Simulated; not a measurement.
# C₃H₇ClSi, SMILES C=C[SiH2]CCl: a ladder of methods at one geometry

Program: an electronic-structure code, Python API.

At the Python prompt:
```pycon
>>> from pathlib import Path
>>> import dft as az
>>> from ase import Atoms
>>> import numpy as np
>>> atoms = Atoms(['C', 'C', 'Si', 'C', 'Cl', 'H', 'H', 'H', 'H', 'H', 'H', 'H'], positions=[
...     (-2.1272, 0.2804, 0.4605),
...     (-1.2428, -0.3432, -0.3287),
...     (0.5107, -0.7294, 0.0944),
...     (1.6407, 0.6712, -0.3191),
...     (3.3171, 0.2332, 0.0858),
...     (-3.1443, 0.4549, 0.119),
...     (-1.8801, 0.6244, 1.4617),
...     (-1.5416, -0.6786, -1.3167),
...     (0.8875, -1.9521, -0.6611),
...     (0.5747, -1.0505, 1.5447),
...     (1.3919, 1.5748, 0.2444),
...     (1.6134, 0.9148, -1.3848),
... ])
>>> geometry = az.Crystal.molecule_from_ase(atoms)
>>> model = geometry.calculation().basis(gaussian='cc-pVDZ')
>>> print('functional    E (Ha)        dipole (D)   HOMO (eV)  LUMO (eV)')
functional    E (Ha)        dipole (D)   HOMO (eV)  LUMO (eV)
>>> for name in ['lc_wpbe', 'blyp', 'pbe', 'b3lyp', 'hf']:
...     summary = model.functional(name).forces().orbitals().run(threads=1, pin='off', runs_dir='runs').report
...     lines = Path(summary['orbitals_path']).read_text().splitlines()
...     field_of = lambda key: [line.split('=')[1].strip() for line in lines if line.startswith(key)]
...     orbitals = [(27.211386 * float(e), s, float(n)) for e, s, n in zip(field_of('Ene='), field_of('Spin='), field_of('Occup='))]
...     homo = max(e for e, _, n in orbitals if n > 0.5)
...     lumo = min(e for e, _, n in orbitals if n < 0.5)
...     dipole = 4.803205 * np.linalg.norm(summary['charge_distribution']['dipole_moment_e_ang'])
...     print(f'{name:10s} {summary["free_energy_ev"] / 27.211386246:14.6f} {dipole:9.3f} {homo:11.3f} {lumo:10.3f}')
...
lc_wpbe       -867.897902     2.450     -10.500      1.663
blyp          -868.107906     2.218      -6.283     -1.445
pbe           -867.685150     2.270      -6.468     -1.644
b3lyp         -868.233502     2.338      -7.486     -0.841
hf            -866.095320     2.726     -10.377      3.101
```

Total energies depend on the basis set; only differences at equal settings carry meaning. The geometry is a force-field or estimated start, not a minimum of this method, and the basis set is short of its limit. A lower total doesn't mark the better method: functionals have no common bound, and MP2 and coupled cluster aren't variational. b3lyp holds the VWN-RPA fit, as in Gaussian; the form of ORCA and Turbomole is b3lyp5. Levels such as HOMO and LUMO are orbital energies: with these approximate functionals they aren't the ionisation energy and electron affinity, and their gap isn't the fundamental gap. For Al to Cl the sets with a tight d function, cc-pV(X+d)Z, are usual. Finished in 28 s on 1 thread of Arm Neoverse V1 (shared host), peak memory 0.31 GiB.

(Lines on the test bed's own set-up are left out of the output.)
